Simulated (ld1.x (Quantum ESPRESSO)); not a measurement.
# Pseudopotential generation for europium: TM, PBE, part 2 of 2

Task: generate the file, and judge it by its errors in other configurations, its logarithmic derivatives, its ghosts and its cutoff.

ld1.x (Quantum ESPRESSO) 7.5; PBE, scalar-relativistic. Earlier steps stand in the parts before.

**3. Testing the new file in other configurations**

Eu.test.in

```
 &input
   title='Eu', zed=63., rel=1, dft='PBE', iswitch=2,
   config='[Xe] 4f6 5d1 6s2 6p0'
 /
 &test
   file_pseudo='Eu.UPF', nconf=8,
   configts(1)='4f6 5d1 6s2 6p0',
   configts(2)='4f7 5d0 6s2 6p0',
   configts(3)='4f7 5d0 6s1 6p0',
   configts(4)='4f7 5d0 6s0 6p0',
   configts(5)='4f7 5d1 6s0 6p0',
   configts(6)='4f6 5d0 6s0 6p0',
   configts(7)='4f7 5d0 6s1 6p1',
   configts(8)='4f7 5d1 6s1 6p0'
 /
```

Run with:

```
$ ld1.x < Eu.test.in > Eu.test.out
```

Eu.test.out, the pseudopotential blocks, each with the warnings that came before it:

```text
     BEWARE! Errors in PS-KS equations
     Warning: n=4, l=3 expected 0 nodes, found 1
     ---------------------- Testing the pseudopotential ----------------------

     Eu
     scalar relativistic calculation

     atomic number is 63.00   valence charge is  9.00
     dft =PBE   lsd =0 sic =0 latt =0  beta=0.20 tr2=1.0E-14
     mesh =1261 r(mesh) = 100.16965 xmin = -7.00 dx = 0.01250

     n l     nl             e AE (Ry)        e PS (Ry)    De AE-PS (Ry)
     4 3     4F   1( 6.00)       -0.61469       -0.61456       -0.00013
     3 2     5D   1( 1.00)       -0.19396       -0.19396        0.00000
     1 0     6S   1( 2.00)       -0.29836       -0.29836        0.00000
     2 1     6P   1( 0.00)       -0.09807       -0.09807       -0.00000

     eps = 2.7E-15  iter = 46

     Etot =  -21687.884905 Ry,  -10843.942453 Ha, -295078.706505 eV
     Etotps =   -52.730462 Ry,     -26.365231 Ha,    -717.434486 eV

     Ekin =     198.805587 Ry,      99.402794 Ha,    2704.887811 eV
     Encl =     -82.121496 Ry,     -41.060748 Ha,   -1117.319868 eV
     Ehrt =      51.194448 Ry,      25.597224 Ha,     696.535951 eV
     Ecxc =     -10.126721 Ry,      -5.063361 Ha,    -137.781061 eV
     Epseu=    -210.482281 Ry,    -105.241140 Ha,   -2863.757318 eV

     ---------------------- End of pseudopotential test ----------------------

     Warning: convergence not achieved
     Warning: n=2, l=1 expected 0 nodes, found 3
     Warning: n=3, l=2 expected 0 nodes, found 2
     ---------------------- Testing the pseudopotential ----------------------

     Eu
     scalar relativistic calculation

     atomic number is 63.00   valence charge is  9.00
     dft =PBE   lsd =0 sic =0 latt =0  beta=0.20 tr2=1.0E-14
     mesh =1261 r(mesh) = 100.16965 xmin = -7.00 dx = 0.01250

     n l     nl             e AE (Ry)        e PS (Ry)    De AE-PS (Ry)
     4 3     4F   1( 7.00)       -0.19965       -0.00539       -0.19426  !
     3 2     5D   1( 0.00)       -0.11443       -0.11443        0.00000
     1 0     6S   1( 2.00)       -0.26626       -0.00000       -0.26626  !
     2 1     6P   1( 0.00)       -0.08792       -0.08792        0.00000

     eps = 5.5E-01  iter =201

     Etot =  -21688.134426 Ry,  -10844.067213 Ha, -295082.101416 eV
     Etotps =    -3.270212 Ry,      -1.635106 Ha,     -44.493503 eV
     dEtot_ae =      -0.249521 Ry
     dEtot_ps =      49.460250 Ry,   Delta E=     -49.709771 Ry

     Ekin =      16.699730 Ry,       8.349865 Ha,     227.211401 eV
     Encl =     -21.437485 Ry,     -10.718742 Ha,    -291.671836 eV
     Ehrt =       3.910119 Ry,       1.955059 Ha,      53.199877 eV
     Ecxc =      -2.442576 Ry,      -1.221288 Ha,     -33.232945 eV

     ---------------------- End of pseudopotential test ----------------------

     ---------------------- Testing the pseudopotential ----------------------

     Eu
     scalar relativistic calculation

     atomic number is 63.00   valence charge is  9.00
     dft =PBE   lsd =0 sic =0 latt =0  beta=0.20 tr2=1.0E-14
     mesh =1261 r(mesh) = 100.16965 xmin = -7.00 dx = 0.01250

     n l     nl             e AE (Ry)        e PS (Ry)    De AE-PS (Ry)
     4 3     4F   1( 7.00)       -0.65419       -0.42970       -0.22449  !
     3 2     5D   1( 0.00)       -0.52385       -0.49279       -0.03106  !
     1 0     6S   1( 1.00)       -0.62670       -0.62773        0.00103
     2 1     6P   1( 0.00)       -0.39243       -0.40131        0.00888  !

     eps = 7.1E-15  iter = 37

     Etot =  -21687.692061 Ry,  -10843.846031 Ha, -295076.082731 eV
     Etotps =   -52.426656 Ry,     -26.213328 Ha,    -713.300989 eV
     dEtot_ae =       0.192844 Ry
     dEtot_ps =       0.303806 Ry,   Delta E=      -0.110963 Ry

     Ekin =     217.344114 Ry,     108.672057 Ha,    2957.117317 eV
     Encl =     -80.466826 Ry,     -40.233413 Ha,   -1094.806941 eV
     Ehrt =      51.896199 Ry,      25.948099 Ha,     706.083758 eV
     Ecxc =     -10.682423 Ry,      -5.341211 Ha,    -145.341763 eV
     Epseu=    -230.517720 Ry,    -115.258860 Ha,   -3136.353360 eV

     ---------------------- End of pseudopotential test ----------------------

     ---------------------- Testing the pseudopotential ----------------------

     Eu
     scalar relativistic calculation

     atomic number is 63.00   valence charge is  9.00
     dft =PBE   lsd =0 sic =0 latt =0  beta=0.20 tr2=1.0E-14
     mesh =1261 r(mesh) = 100.16965 xmin = -7.00 dx = 0.01250

     n l     nl             e AE (Ry)        e PS (Ry)    De AE-PS (Ry)
     4 3     4F   1( 7.00)       -1.18690       -0.92046       -0.26644  !
     3 2     5D   1( 0.00)       -1.00115       -0.93243       -0.06872  !
     1 0     6S   1( 0.00)       -1.02646       -0.98427       -0.04219  !
     2 1     6P   1( 0.00)       -0.72712       -0.70700       -0.02012  !

     eps = 3.2E-15  iter = 12

     Etot =  -21686.866256 Ry,  -10843.433128 Ha, -295064.847080 eV
     Etotps =   -51.619113 Ry,     -25.809556 Ha,    -702.313809 eV
     dEtot_ae =       1.018649 Ry
     dEtot_ps =       1.111349 Ry,   Delta E=      -0.092700 Ry

     Ekin =     218.654003 Ry,     109.327002 Ha,    2974.939266 eV
     Encl =     -75.857074 Ry,     -37.928537 Ha,   -1032.088071 eV
     Ehrt =      48.227077 Ry,      24.113538 Ha,     656.162808 eV
     Ecxc =     -10.493149 Ry,      -5.246575 Ha,    -142.766568 eV
     Epseu=    -232.149970 Ry,    -116.074985 Ha,   -3158.561244 eV

     ---------------------- End of pseudopotential test ----------------------

     ---------------------- Testing the pseudopotential ----------------------

     Eu
     scalar relativistic calculation

     atomic number is 63.00   valence charge is  9.00
     dft =PBE   lsd =0 sic =0 latt =0  beta=0.20 tr2=1.0E-14
     mesh =1261 r(mesh) = 100.16965 xmin = -7.00 dx = 0.01250

     n l     nl             e AE (Ry)        e PS (Ry)    De AE-PS (Ry)
     4 3     4F   1( 7.00)       -0.52805       -0.30974       -0.21832  !
     3 2     5D   1( 1.00)       -0.44008       -0.42244       -0.01763  !
     1 0     6S   1( 0.00)       -0.56935       -0.56971        0.00035
     2 1     6P   1( 0.00)       -0.35124       -0.35941        0.00818  !

     eps = 2.5E-15  iter = 14

     Etot =  -21687.575657 Ry,  -10843.787828 Ha, -295074.498964 eV
     Etotps =   -52.285437 Ry,     -26.142718 Ha,    -711.379606 eV
     dEtot_ae =       0.309249 Ry
     dEtot_ps =       0.445025 Ry,   Delta E=      -0.135777 Ry

     Ekin =     216.552853 Ry,     108.276426 Ha,    2946.351656 eV
     Encl =     -81.216440 Ry,     -40.608220 Ha,   -1105.005958 eV
     Ehrt =      52.817196 Ry,      26.408598 Ha,     718.614557 eV
     Ecxc =     -10.734942 Ry,      -5.367471 Ha,    -146.056327 eV
     Epseu=    -229.704103 Ry,    -114.852051 Ha,   -3125.283534 eV

     ---------------------- End of pseudopotential test ----------------------

     ---------------------- Testing the pseudopotential ----------------------

     Eu
     scalar relativistic calculation

     atomic number is 63.00   valence charge is  9.00
     dft =PBE   lsd =0 sic =0 latt =0  beta=0.20 tr2=1.0E-14
     mesh =1261 r(mesh) = 100.16965 xmin = -7.00 dx = 0.01250

     n l     nl             e AE (Ry)        e PS (Ry)    De AE-PS (Ry)
     4 3     4F   1( 6.00)       -2.43265       -2.47493        0.04228  !
     3 2     5D   1( 0.00)       -1.80639       -1.76448       -0.04191  !
     1 0     6S   1( 0.00)       -1.63452       -1.56440       -0.07013  !
     2 1     6P   1( 0.00)       -1.24859       -1.18400       -0.06459  !

     eps = 6.7E-15  iter =  8

     Etot =  -21685.072764 Ry,  -10842.536382 Ha, -295040.445375 eV
     Etotps =   -49.956487 Ry,     -24.978243 Ha,    -679.692627 eV
     dEtot_ae =       2.812141 Ry
     dEtot_ps =       2.773975 Ry,   Delta E=       0.038166 Ry

     Ekin =     198.838323 Ry,      99.419162 Ha,    2705.333208 eV
     Encl =     -66.469641 Ry,     -33.234821 Ha,    -904.365540 eV
     Ehrt =      37.744830 Ry,      18.872415 Ha,     513.544567 eV
     Ecxc =      -9.112487 Ry,      -4.556244 Ha,    -123.981703 eV
     Epseu=    -210.957511 Ry,    -105.478756 Ha,   -2870.223159 eV

     ---------------------- End of pseudopotential test ----------------------

     ---------------------- Testing the pseudopotential ----------------------

     Eu
     scalar relativistic calculation

     atomic number is 63.00   valence charge is  9.00
     dft =PBE   lsd =0 sic =0 latt =0  beta=0.20 tr2=1.0E-14
     mesh =1261 r(mesh) = 100.16965 xmin = -7.00 dx = 0.01250

     n l     nl             e AE (Ry)        e PS (Ry)    De AE-PS (Ry)
     4 3     4F   1( 7.00)       -0.29615       -0.09072       -0.20543  !
     3 2     5D   1( 0.00)       -0.18669       -0.16149       -0.02520  !
     1 0     6S   1( 1.00)       -0.32010       -0.32166        0.00155
     2 1     6P   1( 1.00)       -0.13127       -0.13654        0.00526  !

     eps = 1.0E-14  iter = 54

     Etot =  -21687.950856 Ry,  -10843.975428 Ha, -295079.603810 eV
     Etotps =   -52.693305 Ry,     -26.346652 Ha,    -716.928933 eV
     dEtot_ae =      -0.065951 Ry
     dEtot_ps =       0.037157 Ry,   Delta E=      -0.103108 Ry

     Ekin =     217.031495 Ry,     108.515748 Ha,    2952.863922 eV
     Encl =     -83.631431 Ry,     -41.815715 Ha,   -1137.863580 eV
     Ehrt =      54.760516 Ry,      27.380258 Ha,     745.054771 eV
     Ecxc =     -10.866046 Ry,      -5.433023 Ha,    -147.840084 eV
     Epseu=    -229.987839 Ry,    -114.993920 Ha,   -3129.143962 eV

     ---------------------- End of pseudopotential test ----------------------

     Warning: convergence not achieved
     ---------------------- Testing the pseudopotential ----------------------

     Eu
     scalar relativistic calculation

     atomic number is 63.00   valence charge is  9.00
     dft =PBE   lsd =0 sic =0 latt =0  beta=0.20 tr2=1.0E-14
     mesh =1261 r(mesh) = 100.16965 xmin = -7.00 dx = 0.01250

     n l     nl             e AE (Ry)        e PS (Ry)    De AE-PS (Ry)
     4 3     4F   1( 7.00)       -0.13039       -0.01174       -0.11866  !
     3 2     5D   1( 1.00)       -0.07829       -0.01432       -0.06396  !
     1 0     6S   1( 1.00)       -0.24265       -0.00000       -0.24265  !
     2 1     6P   1( 0.00)       -0.07912       -0.07912        0.00000

     eps = 5.5E-01  iter =201

     Etot =  -21687.975562 Ry,  -10843.987781 Ha, -295079.939950 eV
     Etotps =    -0.869059 Ry,      -0.434530 Ha,     -11.824154 eV
     dEtot_ae =      -0.090657 Ry
     dEtot_ps =      51.861403 Ry,   Delta E=     -51.952059 Ry

     Ekin =      10.322231 Ry,       5.161115 Ha,     140.441101 eV
     Encl =     -11.127301 Ry,      -5.563651 Ha,    -151.394643 eV
     Ehrt =       1.085093 Ry,       0.542546 Ha,      14.763438 eV
     Ecxc =      -1.149081 Ry,      -0.574541 Ha,     -15.634050 eV

     ---------------------- End of pseudopotential test ----------------------
```

2 tests gave no usable energy difference (4f7 5d0 6s2 6p0; 4f7 5d1 6s1 6p0).

Excitation and ionisation energies from 4f6 5d1 6s2 6p0, with the error of the potential.

| valence configuration | charge | ΔE all-electron (eV) | error AE − PS (meV) |
| --- | --- | --- | --- |
| 4f7 5d0 6s1 6p0 | +1 | 2.624 | -1510 |
| 4f7 5d0 6s0 6p0 | +2 | 13.859 | -1261 |
| 4f7 5d1 6s0 6p0 | +1 | 4.208 | -1847 |
| 4f6 5d0 6s0 6p0 | +3 | 38.261 | +519 |
| 4f7 5d0 6s1 6p1 | 0 | -0.897 | -1403 |

**4. Scattering by logarithmic derivatives**

Taken from the files of the generation run. The phase is arctan(r·u′/u) with u = r·R, unwrapped, with energies in Ry. A pole is an energy at which the radial function vanishes at the test radius. The pseudo phase is shifted by a multiple of π to meet the all-electron one at the reference energy. Levels narrower than the energy grid can be missing from the poles. The last column is the largest difference on the grid between −1 and +1 Ry.

| channel | radius (bohr) | reference (Ry) | poles AE | poles PS | window around the reference with phases within 0.05 rad (Ry) | largest difference near zero (rad) |
| --- | --- | --- | --- | --- | --- | --- |
| s | 4.54 | -0.30 | 0.14, 2.89 | 0.13, 2.27, 4.63 | below 0.8 | 0.058 |
| p | 4.54 | -0.10 | -1.94, 0.70, 3.66 | 0.66, 3.00 | -1.9 to 1.1 | 0.024 |
| d | 4.54 | -0.19 | -0.08, 1.82 | -0.08, 2.08 | below 0.4 | 0.297 |
| f | 4.54 | -0.61 | -0.61, 1.38, 3.66 | -0.61, 1.80 | below 0.3 | 0.466 |

Phases (rad) along the scan:

```tsv
E (Ry)	f AE	f PS	p AE	p PS
-3.00	1.449	1.449	1.436	-1.705
-2.52	1.439	1.439	1.422	-1.719
-2.04	1.426	1.426	1.393	-1.738
-1.56	1.408	1.408	-1.764	-1.767
-1.08	1.382	1.382	-1.817	-1.819
-0.60	-1.772	-1.770	-1.947	-1.950
-0.12	-1.891	-1.883	-2.913	-2.914
0.36	-2.250	-2.166	-4.551	-4.561
0.84	-4.288	-3.962	-4.752	-4.776
1.32	-4.689	-4.574	-4.888	-4.991
1.80	-4.859	-4.713	-5.297	-7.025
2.28	-5.527	-4.802	-7.412	-7.711
2.76	-7.609	-4.931	-7.721	-7.821
3.24	-7.788	-5.566	-7.809	-7.884
3.72	-7.861	-7.501	-7.860	-7.950
4.20	-7.925	-7.726	-7.904	-8.095
4.68	-8.035	-7.799	-7.963	-9.890
```

**5. Cutoff and ghost test in a Bessel basis**

This step uses the generator's waves and projectors in a separate script. Basis: spherical Bessel functions vanishing at 20 bohr, q² up to the cutoff; potential fixed at the reference.

All-electron valence levels (Ry): 6p -0.0981, 5d -0.1940, 4f -0.6147, 6s -0.2984. The lowest levels of each channel (Ry) by cutoff; the last column sums, over occupied levels, occupation times the distance from the level at 400 Ry. A positive value at high cutoff is not a bound level.

```tsv
cutoff (Ry)	p #1	d #1	f #1	s #1	Σ f·Δε (mRy)
8	-0.0980	-0.1293	0.0952	-0.2979	4323.1
15	-0.0980	-0.1917	0.0952	-0.2983	4259.8
25	-0.0980	-0.1939	0.0952	-0.2984	4257.5
40	-0.0980	-0.1940	0.0952	-0.2984	4257.4
55	-0.0980	-0.1940	0.0952	-0.2984	4257.4
90	-0.0980	-0.1940	0.0952	-0.2984	4257.4
120	-0.0980	-0.1940	0.0952	-0.2984	4257.4
180	-0.0980	-0.1940	0.0804	-0.2984	4168.6
260	-0.0980	-0.1940	-0.5784	-0.2984	216.2
400	-0.0980	-0.1940	-0.6144	-0.2984	0.0
```

The sum stays within 10 mRy only somewhere over 300 Ry and within 1 mRy only somewhere over 300 Ry. The sum leaves out empty levels, which can need more. Ghost test: no level below the all-electron spectrum of its channel (p, d, f, s tested).

**6. Results**

The summary covers parts 1 to 2.

| quantity | value |
| --- | --- |
| cutoffs for 10 and 1 mRy, occupied levels | over 300 Ry and over 300 Ry |
| bound ghosts | none found |
| largest test error (AE − PS) | -1847 meV, for 4f7 5d1 6s0 6p0 (2 tests unsolved) |
| largest phase difference near zero energy, channels read | 0.466 rad |

**Reading.** By total energies transferability is poor: the largest error is 1847 meV on 4.2 eV, for 4f7 5d1 6s0 6p0. Of the tests 2 gave no usable energy difference, which is a warning in itself. It counts as very hard, with over 300 Ry needed at the looser tolerance. The slowest occupied level is 4f: taken alone it needs over 300 Ry to come within 1 mRy, against 18 Ry for 5d. The Bessel-basis test finds no level below the valence levels. Near zero energy the largest phase difference among the channels read is 0.47 rad, in the f channel. These are tests on the free atom; a crystal test is still owed.

Time and hardware: the calculation behind this took 6.4 s of wall time on one thread of Arm Neoverse N1. The machine was shared with other jobs, which can slow a run.
